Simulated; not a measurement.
# ReW4: a trial structure relaxed, part 2 of 2

Where does ReW4 go from the start given, SiF4 type (I-43m, No. 217)?

DFT PBE, scalar-relativistic, plane waves, PAW.

### 4 Relaxing cell and atoms

Input file input.yaml:

```yaml
crystal:
  lattice:
    - [-2.9142751265, 2.9142751265, 2.9142751265]
    - [2.9142751265, -2.9142751265, 2.9142751265]
    - [2.9142751265, 2.9142751265, -2.9142751265]
  atoms:
    - { symbol: Re, position: [0.0, 0.0, 0.0] }
    - { symbol: W, position: [0.5, 0.5, 0.5] }
    - { symbol: W, position: [0.5, 0.0, 0.0] }
    - { symbol: W, position: [0.0, 0.0, 0.5] }
    - { symbol: W, position: [0.0, 0.5, 0.0] }
basis:
  ecutwfc: 420
kpoints:
  mp_grid: { grid: [10, 10, 10] }
hamiltonian:
  xc: pbe
scf:
  occupations: { method: gaussian, width: 0.1 }
output:
  forces: true
  stress: true
  eigenvalues: true
relax:
  adjacent_minimum: "off"
  f_tol: 0.01
  max_steps: 80
  cell: { stress_tol: 0.05 }
```

Started as:

```sh
$ dft run input.yaml --threads 1 --pin off --max-ram 2560MiB --backend cpu --events-out ev --progress --plain --runs-dir out
```

Log:

```text
Warning: RAYON_NUM_THREADS=1 ignored (pool sized by the plan → 1); use --threads N
Engine: dft, aarch64-unknown-linux-gnu
Pseudopotentials: kind: paw
Pseudopotential: Re, paw, valence charge 15, recommended cutoff 420 eV (normal), Re.paw
Pseudopotential: W, paw, valence charge 14, recommended cutoff 420 eV (normal), W.paw
Functional definition: PBE
  parameter kappa = 0.804
  parameter beta = 0.06672455060314922
  exchange = pbe_x(kappa = kappa, mu = beta*pi^2/3)
  correlation = pbe_c(beta = beta)
Crystal: 5 atoms, lattice volume = 99.004 Å³
Basis set: ecut = 420 eV, 1961 PW (Γ), exchange–correlation on 72×72×72 points (8 copies of the dense FFT grid, shifted against one another)
Bands: 43, of which v1, the nominal top of the filled ones, is band 36 counted from 1 (35 counted from 0)
Symmetry: 48 space group operations
Space group: Im-3m (ITA 229), of the structure as read, at distance tolerance 4.6e-5 Å
k-points: 47 of 1000
Non-local potential: Re, projectors of the file, l = 0: 3, l = 1: 2, l = 2: 2, l = 3: 1
Non-local potential: W, projectors of the file, l = 0: 3, l = 1: 2, l = 2: 2, l = 3: 1
PAW form: soft (Blöchl's): semilocal exchange-correlation on the pseudo side does not see the compensation charge
PAW one-centre angular grid: Re, 590 points (default); XC on 64 Gauss nodes
PAW one-centre angular grid: W, 590 points (default); XC on 64 Gauss nodes
Initial density: superposition of atomic densities (neutral atoms: chi_scale 0, normalization atom), corrected by the library's trained network
Initial wavefunctions: pseudopotential atomic-orbital guess
Functional: x = pbe(κ = 0.804, μ = 0.2195149727645171), c = pbe(β = 0.06672455060314922)
SCF iter   1: F=—  HF=-52399.598543 eV  |F-HF|=—  |Δ(HF+E_count)|=         —  Δρ=7.51e-3  dr2=9.11e-2  ethr=1.77e-3  ⟨swp⟩=4.5  Hψ=6856  notcnv=0
preconditioner: auto → Kerker (q_TF=auto, 2.581 Å⁻¹)  [metal: Δε(μ)=0.016 eV  Ē_g=4.292 eV  σ=0.100 eV  W_gap=0.09  n_scr=18 (ndim 8)  ℏωp=20.8 eV  f_vac=0.000  D(μ)=5.20/eV (n_scr^D=54)]
SCF iter   2: F=—  HF=-52399.586433 eV  |F-HF|=—  |Δ(HF+E_count)|=   1.21e-2  Δρ=3.47e-3  dr2=1.55e-2  ethr=1.28e-4  ⟨swp⟩=1.7  Hψ=2435  notcnv=0  defer=1
SCF iter   3: F=—  HF=-52399.583942 eV  |F-HF|=—  |Δ(HF+E_count)|=   2.49e-3  Δρ=6.33e-4  dr2=3.11e-4  ethr=2.18e-5  ⟨swp⟩=2.0  Hψ=2529  notcnv=0  defer=1
SCF iter   4: F=—  HF=-52399.583957 eV  |F-HF|=—  |Δ(HF+E_count)|=   1.53e-5  Δρ=1.24e-4  dr2=2.24e-5  ethr=4.38e-7  ⟨swp⟩=2.0  Hψ=2696  notcnv=0  defer=1
SCF iter   5: F=—  HF=-52399.583951 eV  |F-HF|=—  |Δ(HF+E_count)|=   6.63e-6  Δρ=3.09e-5  dr2=7.85e-7  ethr=3.15e-8  ⟨swp⟩=2.0  Hψ=2620  notcnv=0  defer=1
SCF iter   6: F=-52399.583951 eV  HF=-52399.583951 eV  |F-HF|=3.05e-9  |Δ(HF+E_count)|=   1.39e-8  Δρ=5.19e-6  dr2=3.70e-8  ethr=1.41e-10  ⟨swp⟩=9.6  Hψ=8802  notcnv=0
SCF 1 converged in 6 iterations: F = -52399.583951 eV  dr2 = 3.70e-8
relax step   1: F+E_penalty+E_count = -52399.58395072 eV  Δ(F+E_penalty+E_count) = +0.000e0 eV  max|allowed force component| = 1.809e-29 eV/Å  Δτ_max = 0.0000 Å  P = +0.394 GPa  Ω = 99.004 Å³  (6 SCF iters, dr2 threshold 1.00e-7 eV, accepted)
Crystal: 5 atoms, lattice volume = 99.548 Å³
Initial density: handed on by an earlier stage of this run
Initial wavefunctions: those handed on with the density
iter 1 solved again at ethr=1.19e-6 eV; its pass at ethr=3.10e-3 eV (dr2=8.44e-4 eV) is discarded
SCF iter   1: F=—  HF=-52399.583277 eV  |F-HF|=—  |Δ(HF+E_count)|=         —  Δρ=5.30e-4  dr2=8.47e-4  ethr=1.19e-6  ⟨swp⟩=2.0  Hψ=8890  notcnv=0
preconditioner: auto → Kerker (q_TF=auto, 2.579 Å⁻¹)  [metal: Δε(μ)=0.007 eV  Ē_g=4.233 eV  σ=0.100 eV  W_gap=0.04  n_scr=18 (ndim 8)  ℏωp=20.7 eV  f_vac=0.000  D(μ)=5.11/eV (n_scr^D=54)]
SCF iter   2: F=—  HF=-52399.583171 eV  |F-HF|=—  |Δ(HF+E_count)|=   1.05e-4  Δρ=2.40e-4  dr2=1.76e-4  ethr=1.19e-6  ⟨swp⟩=1.9  Hψ=2224  notcnv=0
SCF iter   3: F=—  HF=-52399.583129 eV  |F-HF|=—  |Δ(HF+E_count)|=   4.21e-5  Δρ=6.73e-5  dr2=1.11e-5  ethr=2.48e-7  ⟨swp⟩=2.0  Hψ=2448  notcnv=0
SCF iter   4: F=—  HF=-52399.583126 eV  |F-HF|=—  |Δ(HF+E_count)|=   3.22e-6  Δρ=1.79e-5  dr2=4.37e-7  ethr=1.56e-8  ⟨swp⟩=2.0  Hψ=2622  notcnv=0
iter 5 did not close the SCF: its close was put off for the readings that it lacked (scf_convergence_deferred on its scf_iter line)
SCF iter   5: F=-52399.583126 eV  HF=-52399.583126 eV  |F-HF|=7.70e-9  |Δ(HF+E_count)|=   3.70e-9  Δρ=4.37e-6  dr2=2.03e-8  ethr=6.15e-10  ⟨swp⟩=2.0  Hψ=2551  notcnv=0
SCF iter   6: F=-52399.583126 eV  HF=-52399.583126 eV  |F-HF|=4.37e-11  |Δ(HF+E_count)|=   9.00e-9  Δρ=8.09e-7  dr2=7.87e-10  ethr=2.85e-11  ⟨swp⟩=1.5  Hψ=5034  notcnv=0
SCF 2 converged in 6 iterations: F = -52399.583126 eV  dr2 = 7.87e-10
relax step   2: F+E_penalty+E_count = -52399.58312590 eV  Δ(F+E_penalty+E_count) = +8.248e-4 eV  max|allowed force component| = 2.051e-29 eV/Å  Δτ_max = 0.0000 Å  P = -0.735 GPa  Ω = 99.548 Å³  energy of the carried Pulay correction = -2.380e-4 eV  (6 SCF iters, dr2 threshold 3.89e-7 eV, rejected (line search))
Crystal: 5 atoms, lattice volume = 99.193 Å³
iter 1 solved again at ethr=4.95e-7 eV; its pass at ethr=3.10e-3 eV (dr2=3.52e-4 eV) is discarded
SCF iter   1: F=—  HF=-52399.584163 eV  |F-HF|=—  |Δ(HF+E_count)|=         —  Δρ=3.44e-4  dr2=3.56e-4  ethr=4.95e-7  ⟨swp⟩=2.0  Hψ=8788  notcnv=0
preconditioner: auto → Kerker (q_TF=auto, 2.580 Å⁻¹)  [metal: Δε(μ)=0.007 eV  Ē_g=4.253 eV  σ=0.100 eV  W_gap=0.04  n_scr=18 (ndim 8)  ℏωp=20.8 eV  f_vac=0.000  D(μ)=5.09/eV (n_scr^D=42)]
SCF iter   2: F=—  HF=-52399.584120 eV  |F-HF|=—  |Δ(HF+E_count)|=   4.30e-5  Δρ=1.57e-4  dr2=7.52e-5  ethr=4.95e-7  ⟨swp⟩=1.9  Hψ=2225  notcnv=0
SCF iter   3: F=—  HF=-52399.584099 eV  |F-HF|=—  |Δ(HF+E_count)|=   2.18e-5  Δρ=4.38e-5  dr2=4.67e-6  ethr=1.06e-7  ⟨swp⟩=2.0  Hψ=2449  notcnv=0
SCF iter   4: F=—  HF=-52399.584099 eV  |F-HF|=—  |Δ(HF+E_count)|=   5.91e-7  Δρ=1.17e-5  dr2=1.82e-7  ethr=6.58e-9  ⟨swp⟩=2.0  Hψ=2632  notcnv=0
SCF iter   5: F=—  HF=-52399.584099 eV  |F-HF|=—  |Δ(HF+E_count)|=  2.84e-10  Δρ=2.78e-6  dr2=8.11e-9  ethr=2.57e-10  ⟨swp⟩=2.0  Hψ=2516  notcnv=0
SCF iter   6: F=—  HF=-52399.584099 eV  |F-HF|=—  |Δ(HF+E_count)|=   3.70e-9  Δρ=5.01e-7  dr2=2.74e-10  ethr=1.14e-11  ⟨swp⟩=2.0  Hψ=2736  notcnv=0
SCF iter   7: F=-52399.584099 eV  HF=-52399.584099 eV  |F-HF|=7.28e-12  |Δ(HF+E_count)|=  1.31e-10  Δρ=1.06e-7  dr2=1.21e-11  ethr=1.00e-12  ⟨swp⟩=5.0  Hψ=6964  notcnv=0
SCF 3 converged in 7 iterations: F = -52399.584099 eV  dr2 = 1.21e-11
relax step   3: F+E_penalty+E_count = -52399.58409916 eV  Δ(F+E_penalty+E_count) = -1.484e-4 eV  max|allowed force component| = 1.001e-28 eV/Å  Δτ_max = 0.0000 Å  P = -0.002 GPa  Ω = 99.193 Å³  energy of the carried Pulay correction = -8.295e-5 eV  (7 SCF iters, accepted)
Initial wavefunctions: pseudopotential atomic-orbital guess (no wavefunctions were taken with the density)
iter 1 solved again at ethr=8.70e-8 eV; its pass at ethr=3.10e-3 eV (dr2=6.18e-5 eV) is discarded
SCF iter   1: F=—  HF=-52399.584186 eV  |F-HF|=—  |Δ(HF+E_count)|=         —  Δρ=5.14e-6  dr2=4.13e-9  ethr=8.70e-8  ⟨swp⟩=4.1  Hψ=12855  notcnv=0
eigensolver tolerance schedule: the retry pair's looser diagonalisation over-reported the residual by 14979.14 of it (diagonalisation noise at 0.73 of the residual, at the tolerance the schedule requests for it); recorded, not acted on — ethr = c·dr2/N_el stays at c = 1.0e-1
preconditioner: auto → Kerker (q_TF=auto, 2.580 Å⁻¹)  [metal: Δε(μ)=0.006 eV  Ē_g=4.252 eV  σ=0.100 eV  W_gap=0.04  n_scr=18 (ndim 8)  ℏωp=20.8 eV  f_vac=0.000  D(μ)=5.08/eV (n_scr^D=42)]
SCF iter   2: F=—  HF=-52399.584179 eV  |F-HF|=—  |Δ(HF+E_count)|=   6.76e-6  Δρ=2.75e-6  dr2=1.14e-9  ethr=5.81e-12  ⟨swp⟩=3.7  Hψ=4577  notcnv=0
iter 3 did not close the SCF: its close was put off for the readings that it lacked (scf_convergence_deferred on its scf_iter line)
SCF iter   3: F=-52399.584179 eV  HF=-52399.584179 eV  |F-HF|=7.28e-12  |Δ(HF+E_count)|=  2.47e-10  Δρ=3.59e-7  dr2=3.76e-11  ethr=1.60e-12  ⟨swp⟩=2.0  Hψ=3520  notcnv=0
iter 4 did not close the SCF: its close was put off for the readings that it lacked (scf_convergence_deferred on its scf_iter line)
SCF iter   4: F=-52399.584179 eV  HF=-52399.584179 eV  |F-HF|=2.18e-11  |Δ(HF+E_count)|=  7.28e-12  Δρ=5.82e-8  dr2=2.19e-12  ethr=1.00e-12  ⟨swp⟩=1.0  Hψ=2021  notcnv=0
iter 5 did not close the SCF: its close was put off for the readings that it lacked (scf_convergence_deferred on its scf_iter line)
SCF iter   5: F=-52399.584179 eV  HF=-52399.584179 eV  |F-HF|=0.00e0  |Δ(HF+E_count)|=    0.00e0  Δρ=1.59e-8  dr2=3.29e-13  ethr=1.00e-12  ⟨swp⟩=1.0  Hψ=2021  notcnv=0
iter 6 did not close the SCF: its close was put off for the readings that it lacked (scf_convergence_deferred on its scf_iter line)
SCF iter   6: F=-52399.584179 eV  HF=-52399.584179 eV  |F-HF|=3.64e-11  |Δ(HF+E_count)|=    0.00e0  Δρ=3.90e-9  dr2=2.44e-14  ethr=1.00e-12  ⟨swp⟩=1.0  Hψ=2021  notcnv=0
SCF iter   7: F=-52399.584179 eV  HF=-52399.584179 eV  |F-HF|=7.28e-12  |Δ(HF+E_count)|=  7.28e-12  Δρ=1.52e-9  dr2=4.08e-15  ethr=1.00e-12  ⟨swp⟩=1.1  Hψ=4235  notcnv=0
SCF 4 converged in 7 iterations: F = -52399.584179 eV  dr2 = 4.08e-15
relax step   4: F+E_penalty+E_count = -52399.58417900 eV  Δ(F+E_penalty+E_count) = -7.984e-5 eV  max|allowed force component| = 1.262e-28 eV/Å  Δτ_max = 0.0000 Å  P = -0.002 GPa  Ω = 99.193 Å³  stress off target by 2.21e-3 GPa  SCF on the basis re-selected at this cell (its energy is not comparable with the rows above)  (7 SCF iters)
basis re-selected at this cell: Δ(F+E_penalty+E_count) = -7.984e-5 eV, ΔP = -0.000 GPa vs the last step (what re-selecting the basis moved, of the pressure what is left beyond the Pulay correction that the steps carried, after the strain that the cell walked since its last selection, with what the two solves' SCF thresholds leave and, on support functions, any second-order correction that the steps lacked; it is no measure of the basis error at this ecutwfc). This SCF's stress stands 2.21e-3 GPa from its target on what of the cell is left free (relax.cell.stress_tol is 5.00e-2 GPa) and its largest allowed force component is 1.26e-28 eV/Å (relax.f_tol is 1.00e-2 eV/Å): within both
SCF converged after 7 iterations
Free energy (F): -52399.584179 eV
Harris-Foulkes:  -52399.584179 eV  (|F-HF|=7.28e-12)
Internal energy: -52399.558764 eV  (E = F + TS)
E sigma→0 (E₀):  -52399.571472 eV
Entropy (-TS):   -0.025415 eV (-5.083 meV/atom)
Fermi energy:    17.181130 eV
--- Per-component energies (eV) ---
  E_band       = -792.738145
  E_kinetic    = 2330.953344
  E_local      = -4872.200472  (includes V_loc(G=0)·N_el)
  E_nonlocal   = 57.939308
  E_hartree    = 1792.008152
  E_xc         = -1463.563980
  E_vxc        = -1248.431328  (∫ρ·V_xc dr)
  E_paw        = -42910.221659  (= ΣΔE_a)
  E_vpaw       = -645.015019  (= ΣTr[D̂ρ^β])
  E_aug_tail   = -0.000283  (compensation charges beyond the density's cutoff)
  E_ewald      = -7334.473175
  E_smearing   = -0.025415  (= −TS)
  E_closure    = -0.000000  (closes the sum)
  Σ components = -52399.584179   (vs F -52399.584179, Δ=0.00e0)
--- Forces (eV/Å), atoms counted from 1 ---
  atom   1  Re     0.00000000    -0.00000000    -0.00000000
  atom   2  W     -0.00000000    -0.00000000     0.00000000
  atom   3  W     -0.00000000     0.00000000     0.00000000
  atom   4  W     -0.00000000    -0.00000000     0.00000000
  atom   5  W     -0.00000000     0.00000000    -0.00000000
  max |Σ_I F_I| component: 2.31e-28 eV/Å
--- Stress (GPa, compression-positive) ---
       -0.002206      -0.000000      -0.000000
       -0.000000      -0.002206       0.000000
        0.000000      -0.000000      -0.002206
  P = ⅓ Tr σ = -0.0022 GPa (-0.022 kbar)
--- Band table (eV; the first three rows and the last of 47) ---
  k-point 0: bands = ["-62.4953", "-56.9046", "-56.8553", "-56.8553", "-56.8553", "-24.7784", "-24.7784", "-24.7784", "-21.3350", "-21.3350", "-21.3350", "-21.1650", "-21.1650", "-21.1650", "-20.8332", "-20.8332", "-20.8332", "-20.8288", "-20.8223", "-20.8223", "8.7754", "11.4933", "11.4933", "11.6828", "11.6828", "11.6828", "12.5692", "13.8506", "13.8506", "16.0440", "16.0440", "16.0440", "18.2405", "18.2405", "18.2405", "19.8020", "19.8020", "19.8020", "19.9391", "19.9391", "19.9391", "20.0586", "20.0586"]
  k-point 1: bands = ["-62.4952", "-56.9035", "-56.8566", "-56.8553", "-56.8553", "-24.7779", "-24.7690", "-24.7609", "-21.3307", "-21.3301", "-21.3225", "-21.1742", "-21.1632", "-21.1609", "-20.8565", "-20.8440", "-20.8415", "-20.8349", "-20.8335", "-20.8257", "8.9069", "11.5728", "11.5867", "11.7370", "11.7409", "11.8265", "12.6540", "13.9137", "13.9237", "15.9681", "16.0241", "16.1418", "17.9249", "18.0713", "18.1645", "19.2432", "19.2634", "19.5082", "19.5558", "19.6557", "19.9136", "20.0477", "20.1568"]
  k-point 2: bands = ["-62.4949", "-56.9003", "-56.8604", "-56.8553", "-56.8553", "-24.7766", "-24.7442", "-24.7141", "-21.3210", "-21.3169", "-21.2863", "-21.1970", "-21.1571", "-21.1492", "-20.9178", "-20.8840", "-20.8715", "-20.8646", "-20.8412", "-20.8286", "9.2775", "11.7613", "11.8613", "11.9018", "11.9027", "12.2472", "12.9316", "14.0951", "14.1344", "15.7467", "15.9682", "16.4305", "17.1565", "17.5745", "17.9426", "18.3132", "18.3969", "18.8077", "18.9763", "19.1178", "19.6442", "19.7712", "19.8444"]
  k-point 46: bands = ["-62.4930", "-56.8821", "-56.8821", "-56.8821", "-56.8290", "-24.5793", "-24.5793", "-24.5793", "-21.4381", "-21.3944", "-21.3944", "-21.3042", "-21.3042", "-21.3042", "-20.8780", "-20.8780", "-20.8780", "-20.8626", "-20.8626", "-20.8626", "12.5565", "12.5565", "12.5565", "14.2479", "14.2479", "14.4502", "14.4502", "14.4502", "14.4720", "14.4720", "14.4720", "14.5092", "15.6716", "15.6716", "15.6716", "17.4193", "17.4193", "17.4193", "17.7393", "17.7393", "17.7393", "18.5495", "18.5495"]
--- Relaxed structure (3 steps of the walk, 2 accepted, 1 SCFs on fresh bases) ---
  F+E_penalty+E_count = -52399.58417900 eV   max|allowed force component| = 1.262e-28 eV/Å   (the final SCF, on the basis selected at the relaxed cell)
  cell:  # Å, volume = 99.1930 Å³
    - [-2.9161308776823613, 2.9161308776823613, 2.9161308776823613]
    - [2.9161308776823613, -2.9161308776823613, 2.9161308776823613]
    - [2.9161308776823613, 2.9161308776823613, -2.9161308776823613]
  atoms:
    - { symbol: Re, position: [1.5965372538166548e-48, 2.0504547083331548e-48, 3.271336137722361e-48] }
    - { symbol: W, position: [0.5000000000000001, 0.5000000000000001, 0.5000000000000001] }
    - { symbol: W, position: [0.5000000000000001, 0.0, 0.0] }
    - { symbol: W, position: [0.0, 0.0, 0.5000000000000001] }
    - { symbol: W, position: [0.0, 0.5000000000000001, 0.0] }
```

Wall time 43 s (1 thread of Arm Neoverse V1, shared host); peak memory 0.46 GiB.

Relaxation path:

```csv
step,E - E(step 1) (eV/cell),largest force component (eV/Å),pressure (GPa),volume (Å³)
1,0.0000,0.0000,0.39,99.00
2,0.0008,0.0000,-0.73,99.55
3,-0.0001,0.0000,0.00,99.19
4,-0.0002,0.0000,0.00,99.19
```

Step 1 is the start. Step 4 repeats the geometry before it on a plane-wave basis chosen anew for that cell, so its energy need not be comparable with the rows above. Step 2 was tried and not accepted.

Lengths and angles in the start's conventional setting:

|  | before | after | change |
| --- | --- | --- | --- |
| a (Å) | 5.829 | 5.832 | +0.1 % |
| b (Å) | 5.829 | 5.832 | +0.1 % |
| c (Å) | 5.829 | 5.832 | +0.1 % |
| volume (Å³/atom) | 19.80 | 19.84 | +0.2 % |
| shortest distance (Å) | 2.524 | 2.525 | +0.1 % |
| space group (0.01 Å) | Im-3m | Im-3m | same |

Forces and stress were held to the start's 48 operations: a distortion of lower symmetry was not tested.

### 5 Results

The summary covers parts 1 to 2. Changes of volume or cell count from the first structure of part 1.

Formation energies count from the elements, computed with the same settings in runs not shown here.

| quantity | value |
| --- | --- |
| cell (conventional) | a = 5.832 Å, b = 5.832 Å, c = 5.832 Å, α = 90.00°, β = 90.00°, γ = 90.00° |
| space group | Im-3m (No. 229) |
| volume | 19.84 Å³/atom |
| gap on the mesh | none (metal) |
| formation energy from the elements | +1.561 eV/atom |

What this shows: The structure ended in another space group than at the start: I-43m to Im-3m. The formation energy of +1.56 eV/atom is positive, so the elements lie lower than this structure; another structure of the compound can lie lower. The runs treat Re, W without spin-orbit coupling. Where forces pass 15 eV/Å atoms stand far too close, the PAW spheres overlap strongly and those numbers are rough.
